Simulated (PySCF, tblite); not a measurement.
# C5H5N2Se radical: geometry, infrared bands and EPR parameters

Aim: predict the infrared bands and EPR parameters of C5H5N2Se radical (`C=C[Se]c1c[nH][c]n1`).

The runs use tblite 0.8.0 and PySCF 2.14.0, with density-fitted response routines of our own; the level of theory stands in each step. All values are computed, except where a source is named. Atoms are numbered from 0 throughout.

**1. The molecule as given**

13 atoms, charge 0, multiplicity 2; geometry from: force field or distance geometry start.

Bonds of the start (Å): C0–C1 1.33, C1–Se2 1.92, Se2–C3 1.90, C3–C4 1.37, C4–N5 1.33, N5–C6 1.35, C6–N7 1.34, N7–C3 1.35, C0–H8 1.09, C0–H9 1.09, C1–H10 1.09, C4–H11 1.08, N5–H12 1.05.

**2. Relaxing the molecule with GFN2-xTB**

The job: settings as JSON, then the geometry in Å.

```
{"job": {"kind": "relax", "xc": "GFN2-xTB", "basis": "xTB"}, "charge": 0, "multiplicity": 2}
C     -2.373600     0.014000     0.637900
C     -1.857900    -0.846900    -0.231500
Se    -0.939400    -0.238800    -1.798400
C      0.719300    -0.175300    -0.869000
C      1.214600     0.887200    -0.154600
N      2.394400     0.525900     0.349900
C      2.603200    -0.744300    -0.041700
N      1.587700    -1.210200    -0.785500
H     -2.885700    -0.342800     1.529800
H     -2.312500     1.083700     0.466000
H     -1.932700    -1.919400    -0.036500
H      0.747600     1.854600    -0.032200
H      3.030500     1.112600     0.948000
```

Run with:

```console
OMP_NUM_THREADS=1 python probes_run.py task.json out
```

The driver reads the jobs from task.json and runs them one after another.

Standard output:

```text
step      E/eV     max force
  0    -601.69971    2.511
  1    -601.84813    1.522
  2    -601.88018    0.450
  3    -601.89367    0.333
  4    -601.90624    0.296
  5    -601.91065    0.206
  6    -601.91387    0.195
  7    -601.91665    0.156
  8    -601.91887    0.131
  9    -601.92017    0.070
 10    -601.92083    0.071
 11    -601.92128    0.072
 12    -601.92178    0.067
 13    -601.92241    0.072
 14    -601.92316    0.081
 15    -601.92386    0.065
 16    -601.92431    0.054
 17    -601.92452    0.029
 18    -601.92465    0.036
 19    -601.92484    0.044
 20    -601.92510    0.054
 21    -601.92540    0.056
 22    -601.92569    0.044
 23    -601.92595    0.042
 24    -601.92621    0.045
 25    -601.92644    0.043
 26    -601.92664    0.036
 27    -601.92681    0.037
 28    -601.92704    0.049
 29    -601.92742    0.073
 30    -601.92802    0.083
 31    -601.92884    0.090
 32    -601.92976    0.074
 33    -601.93062    0.098
 34    -601.93141    0.101
 35    -601.93212    0.075
 36    -601.93279    0.075
 37    -601.93347    0.083
 38    -601.93412    0.073
 39    -601.93467    0.072
 40    -601.93509    0.049
 41    -601.93542    0.047
 42    -601.93570    0.040
 43    -601.93592    0.047
 44    -601.93609    0.043
 45    -601.93628    0.044
 46    -601.93653    0.054
 47    -601.93684    0.062
 48    -601.93722    0.049
 49    -601.93772    0.064
 50    -601.93822    0.069
 51    -601.93894    0.079
 52    -601.93977    0.078
 53    -601.94062    0.077
 54    -601.94154    0.090
 55    -601.94275    0.133
 56    -601.94418    0.181
 57    -601.94583    0.185
 58    -601.94809    0.126
 59    -601.95048    0.101
 60    -601.95191    0.099
 61    -601.95462    0.112
 62    -601.95762    0.143
 63    -601.96026    0.166
 64    -601.96054    0.127
 65    -601.96322    0.196
 66    -601.96486    0.154
 67    -601.96711    0.160
 68    -601.97289    0.219
 69    -601.97599    0.171
 70    -601.97881    0.211
 71    -601.98103    0.119
 72    -601.98298    0.106
 73    -601.98540    0.124
 74    -601.98671    0.155
 75    -601.98886    0.142
 76    -601.99152    0.121
 77    -601.99248    0.056
 78    -601.99302    0.080
 79    -601.99384    0.077
 80    -601.99450    0.077
 81    -601.99528    0.087
 82    -601.99595    0.059
 83    -601.99675    0.077
 84    -601.99799    0.103
 85    -601.99996    0.148
 86    -601.99156    0.570
 87    -602.00343    0.152
 88    -602.00597    0.128
 89    -602.00956    0.573
 90    -602.01553    0.132
 91    -602.01986    0.110
 92    -602.01455    0.613
 93    -602.02550    0.117
 94    -602.02796    0.130
 95    -602.02540    0.619
 96    -602.03341    0.099
 97    -602.03547    0.130
 98    -602.03511    0.660
 99    -602.04078    0.122
100    -602.04232    0.214
101    -602.04588    0.263
102    -602.04871    0.388
103    -602.05376    0.140
104    -602.05774    0.324
105    -602.06336    0.324
106    -602.06284    0.704
107    -602.07137    0.762
108    -602.07825    0.154
109    -602.08394    0.237
110    -602.08756    0.252
111    -602.09036    0.233
112    -602.09219    0.143
113    -602.09382    0.120
114    -602.09596    0.143
115    -602.09812    0.119
116    -602.09925    0.126
117    -602.10024    0.148
118    -602.10100    0.214
119    -602.10264    0.160
120    -602.10384    0.165
121    -602.10584    0.172
122    -602.10779    0.196
123    -602.10948    0.303
124    -602.11124    0.201
125    -602.11310    0.181
126    -602.11485    0.153
127    -602.11654    0.140
128    -602.11850    0.127
129    -602.12107    0.109
130    -602.12296    0.128
131    -602.12501    0.126
132    -602.12689    0.125
133    -602.12959    0.116
134    -602.13055    0.150
135    -602.13124    0.066
136    -602.13167    0.058
137    -602.13236    0.058
138    -602.13269    0.041
139    -602.13296    0.047
140    -602.13308    0.053
141    -602.13319    0.037
142    -602.13334    0.039
143    -602.13346    0.044
144    -602.13363    0.051
145    -602.13385    0.062
146    -602.13418    0.056
147    -602.13458    0.050
148    -602.13496    0.041
149    -602.13523    0.036
150    -602.13533    0.029
151    -602.13539    0.019
152    -602.13542    0.007
```

Step by step: (not every step is listed)

```csv
step,energy from step 0 (eV),largest force (eV/Å)
0,0.0000,2.5114
1,-0.1484,1.5215
2,-0.1805,0.4500
3,-0.1940,0.3332
4,-0.2065,0.2964
5,-0.2109,0.2056
6,-0.2142,0.1948
7,-0.2169,0.1557
8,-0.2192,0.1313
21,-0.2257,0.0559
34,-0.2317,0.1014
47,-0.2371,0.0617
60,-0.2522,0.0993
73,-0.2857,0.1240
86,-0.2919,0.5698
99,-0.3411,0.1221
112,-0.3925,0.1428
125,-0.4134,0.1810
138,-0.4330,0.0408
147,-0.4349,0.0501
148,-0.4352,0.0408
149,-0.4355,0.0361
150,-0.4356,0.0287
151,-0.4357,0.0188
152,-0.4357,0.0073
```

Distances of close pairs at the start and the end, largest changes first:

```csv
bond,before (Å),after (Å),change (Å)
C6–N7,1.342,1.286,-0.056
N5–H12,1.052,1.007,-0.045
C4–N5,1.333,1.373,+0.040
Se2–C3,1.902,1.875,-0.027
C3–N7,1.354,1.371,+0.018
C1–Se2,1.915,1.898,-0.017
C0–H8,1.089,1.077,-0.011
C1–H10,1.093,1.081,-0.011
```

The next job starts from the end point, and lists it.

**3. Harmonic vibrations with GFN2-xTB**

The job: settings as JSON, then the geometry in Å.

```
{"job": {"kind": "ir", "xc": "GFN2-xTB", "basis": "xTB"}, "charge": 0, "multiplicity": 2}
C     -3.177014    -0.603236     0.412033
C     -1.869229    -0.492812     0.250787
Se    -1.036360     0.781959    -0.882080
C      0.726277     0.367982    -0.393755
C      1.854243     1.150638    -0.438474
N      2.876566     0.318747    -0.053502
C      2.336078    -0.909056     0.108062
N      1.057743    -0.912917    -0.033201
H     -3.594553    -1.361178     1.053393
H     -3.876143     0.052308    -0.081118
H     -1.141244    -1.140774     0.719080
H      1.987986     2.184122    -0.685669
H      3.851261     0.564703     0.006715
```

Standard output:

```text
mode    cm-1     km/mol
  1      45.7      8.19
  2      90.2      2.62
  3     107.9      2.25
  4     205.4      1.24
  5     246.7      7.50
  6     312.5      3.13
  7     357.9      2.40
  8     518.6     24.88
  9     534.9     19.83
 10     565.0      1.19
 11     586.3      8.29
 12     624.9     56.17
 13     719.5     12.00
 14     832.9    147.97
 15     859.4     10.41
 16     896.3     22.78
 17     975.4     35.29
 18     990.7      5.91
 19    1044.4     38.76
 20    1082.6    113.61
 21    1160.0     19.39
 22    1186.8     30.70
 23    1263.8    117.97
 24    1290.4    104.17
 25    1377.8      6.27
 26    1435.8     47.40
 27    1496.6     76.36
 28    1626.9     41.66
 29    3044.5      0.94
 30    3092.1      5.01
 31    3119.0     18.82
 32    3166.9      6.27
 33    3464.9     24.57
```

The strongest bands and the atoms that carry them (share of the mass-weighted mode):

```csv
cm⁻¹,km/mol,atoms
625,56.2,H12 81 %
833,148.0,"N7 31 %, C6 29 %, N5 19 %"
1083,113.6,"H12 58 %, C6 15 %"
1264,118.0,"C4 28 %, N5 27 %, C6 15 %, C3 12 %"
1290,104.2,"N5 44 %, H12 22 %, C6 14 %, C4 14 %"
1436,47.4,"C4 37 %, C3 36 %, C6 12 %"
1497,76.4,"C6 46 %, N7 33 %, C3 12 %"
1627,41.7,"C0 48 %, C1 43 %"
```

**4. g tensor and hyperfine couplings: B3LYP/def2-TZVP-core+pcH-1**

Settings changed since step 3:

```diff
@@ -1,2 +1,2 @@
-{"job": {"kind": "ir", "xc": "GFN2-xTB", "basis": "xTB"}, "charge": 0, "multiplicity": 2}
+{"job": {"kind": "epr", "basis": "pcH-1"}, "charge": 0, "multiplicity": 2}
 C     -3.177014    -0.603236     0.412033
```

With the program's defaults for keys left out, this is: UKS B3LYP, def2-TZVP-core on Se, pcH-1 on C H N, non-relativistic, mean-field spin-orbit, GIAO.

Standard output:

```text
UKS, coarse grid
  cycle   1  E = -2704.38732777  |g| = 1.51e+00
  cycle   2  E = -2704.00209746  |g| = 1.15e+00
  cycle   3  E = -2703.92004694  |g| = 1.03e+00
  cycle   4  E = -2704.47561525  |g| = 3.15e-01
  cycle   5  E = -2704.52228209  |g| = 1.63e-01
  cycle   6  E = -2704.53180639  |g| = 8.35e-02
  cycle   7  E = -2704.53443633  |g| = 3.01e-02
  cycle   8  E = -2704.53488911  |g| = 1.22e-02
  cycle   9  E = -2704.53499284  |g| = 6.45e-03
  cycle  10  E = -2704.53502371  |g| = 2.82e-03
  cycle  11  E = -2704.53503928  |g| = 1.49e-03
  cycle  12  E = -2704.53504087  |g| = 8.16e-04
UKS, final grid
  cycle   1  E = -2704.53504900  |g| = 9.44e-04
  cycle   2  E = -2704.53504859  |g| = 1.73e-03
  cycle   3  E = -2704.53505013  |g| = 2.25e-04
  cycle   4  E = -2704.53505038  |g| = 2.68e-04
  cycle   5  E = -2704.53505054  |g| = 8.32e-05
  cycle   6  E = -2704.53505055  |g| = 5.20e-05
  cycle   7  E = -2704.53505055  |g| = 1.20e-05
E = -2704.53505055 Eh   <S^2> = 0.7560 (exact 0.7500)
g shifts (ppm)      1          2          3
  rmc          -193       -193       -193
  gc              3         12        -23
  oz_so       -1547         24       7691
  total       -1735       -156       7477
hyperfine (MHz)  atom isotope    a_iso     a_fc   dipolar eigenvalues
    0   13C       1.02       1.04     -0.89     -0.58      1.47
    1   13C      -1.41      -1.45     -1.14      0.29      0.85
    2  77Se      -2.40      -2.35    -17.85     -9.85     27.70
    3   13C      73.72      73.46     -7.20     -6.86     14.05
    4   13C       5.85       5.69     -8.84     -1.51     10.35
    5   14N      43.19      43.19     -5.64     -2.84      8.49
    6   13C     713.28     713.72    -61.99    -45.61    107.60
    7   14N      87.13      87.14     -7.62     -1.97      9.60
    8    1H      -0.69      -0.70     -0.46     -0.24      0.70
    9    1H      -0.49      -0.48     -0.41     -0.37      0.77
   10    1H       2.03       2.04     -2.13     -1.68      3.81
   11    1H       2.54       2.49     -3.95     -0.55      4.50
   12    1H      -1.49      -1.47     -8.57     -6.05     14.62
```

Run time: 3.9 min. Hardware: 1 thread of Arm Neoverse V2, shared host; peak memory 1.3 GiB.

Principal g values 2.00058, 2.00216, 2.00980; g(iso) = 2.00418, against 2.00232 for a free electron.

Hyperfine couplings, nucleus by nucleus at this fixed geometry (no averaging over rotations):

```csv
nuclei,isotope,a(iso) (MHz),"a(iso) (G, at g = 2.0023)",largest dipolar term (MHz)
C6,13C,713.3,254.5,107.6
N7,14N,87.1,31.1,9.6
C3,13C,73.7,26.3,14.1
N5,14N,43.2,15.4,8.5
C4,13C,5.8,2.1,10.4
H11,1H,2.5,0.9,4.5
Se2,77Se,-2.4,-0.9,27.7
H10,1H,2.0,0.7,3.8
H12,1H,-1.5,-0.5,14.6
C1,13C,-1.4,-0.5,-1.1
C0,13C,1.0,0.4,1.5
H8,1H,-0.7,-0.2,0.7
H9,1H,-0.5,-0.2,0.8
```

Mulliken spin populations:

C0 0.01; C1 0.00; Se2 0.02; C3 0.06; C4 0.02; N5 0.00; C6 0.86; N7 0.04; H8 0.00; H9 0.00; H10 0.00; H11 0.00; H12 0.00

In first order the couplings over 0.8 MHz of 14N, 1H give 72 distinct lines over 95.2 G.

The fields below are evaluated on a grid from the run's orbitals.

ELF in a plane through or near 10 of the atoms.

Values, 10 rows by 14 columns:
```
0.00 0.00 0.00 0.00 0.00 0.00 0.00 0.00 0.00 0.00 0.00 0.00 0.00 0.00
0.00 0.00 0.00 0.00 0.01 0.00 0.01 0.25 0.28 0.02 0.00 0.00 0.00 0.00
0.00 0.00 0.00 0.28 0.97 0.30 0.09 0.85 0.88 0.25 0.00 0.03 0.00 0.00
0.00 0.00 0.00 0.21 0.99 0.59 0.17 0.52 0.49 0.18 0.68 0.99 0.28 0.00
0.00 0.00 0.08 0.12 0.54 0.48 0.43 0.61 0.73 0.53 0.73 0.94 0.13 0.00
0.00 0.00 0.93 0.96 0.30 0.12 0.74 0.11 0.69 0.33 0.30 0.79 0.12 0.00
0.00 0.00 0.59 0.49 0.81 0.69 0.71 0.33 1.00 0.77 0.52 0.99 0.66 0.00
0.00 0.00 0.00 0.06 0.87 0.73 0.65 0.35 0.60 0.27 0.03 0.65 0.03 0.00
0.00 0.00 0.00 0.10 0.71 0.35 0.02 0.01 0.00 0.00 0.00 0.00 0.00 0.00
0.00 0.00 0.00 0.00 0.00 0.00 0.00 0.00 0.00 0.00 0.00 0.00 0.00 0.00
```
The map spans 13.0 Å across and 8.7 Å up, centred on the molecule. Atoms in the plane (x, y in Å): C0 (3.3, 0.0), C1 (1.9, -0.1), C3 (-0.8, 0.3), C4 (-2.1, 0.8), N5 (-2.9, -0.4), H8 (3.9, -0.8), H9 (3.8, 1.0), H10 (1.4, -1.0), H11 (-2.5, 1.8), H12 (-3.9, -0.4).

log10 of the density (e/Å³) in the same plane.

Ten even steps from '0' (-4.0) to '9' (1.5):
```
0000000000000001000000000000
0000000000001122211000000000
0000000111112233322100000000
0000001233223344433211000000
0000013444434455544222210000
0000024566544567654344432100
0000124677655677765455543100
0000234678776678765567653200
0002345679777777776677653200
0013456777777766777797653200
0013567897677655789788654200
0013567887677655777777754200
0012456777777755776566653200
0001345677777655665445543100
0000124567666544444333332100
0000013455544432222111110000
0000002334333221110000000000
0000001222221000000000000000
0000000011100000000000000000
0000000000000000000000000000
```
The map spans 13.0 Å across and 8.7 Å up, centred on the molecule. Atoms in the plane (x, y in Å): C0 (3.3, 0.0), C1 (1.9, -0.1), C3 (-0.8, 0.3), C4 (-2.1, 0.8), N5 (-2.9, -0.4), H8 (3.9, -0.8), H9 (3.8, 1.0), H10 (1.4, -1.0), H11 (-2.5, 1.8), H12 (-3.9, -0.4).

On the surface of density 0.002 e/bohr³ the electrostatic potential runs from -1.46 V near N7 to 2.66 V near H12.

The spin density lies nearest to C6 71 %; N7 10 %.

**5. What came out**

| quantity | value |
| --- | --- |
| strongest single infrared mode (GFN2-xTB) | 833 cm⁻¹, 148 km/mol |
| zero-point energy (GFN2-xTB) | 54.8 kcal/mol |
| g(iso) (B3LYP) | 2.00418 |
| ⟨S²⟩ | 0.756 (exact 0.75) |
| largest a(iso) | 13C on C6, 713.3 MHz |
| potential on the surface of density 0.002 e/bohr³, 1st and 99th percentile | -1.46 V and 2.66 V |

**Reading.** The optimisation took 152 steps and gained 0.436 eV; among the close pairs (by a distance rule), C6–N7 changed most, from 1.342 to 1.286 Å. All 33 modes are real, so the xTB geometry is a minimum. The strongest single mode, at 833 cm⁻¹, is carried by N7, C6, N5. GFN2-xTB is a fitted tight-binding method: band positions and strengths are rough. Its intensities can rank the bands wrongly. C6 carries the largest spin population, 0.86 e. The isotropic g lies 1.9 ppt above the free-electron value. The hyperfine terms hold no scalar relativity, which the heavier nuclei need. These values are for one conformer; the search (at its own cheap level) found 2 more, at 0.00, 0.42 kcal/mol (those within 0.05 may be mirror or relabelled copies), and measured spectra average over such forms.
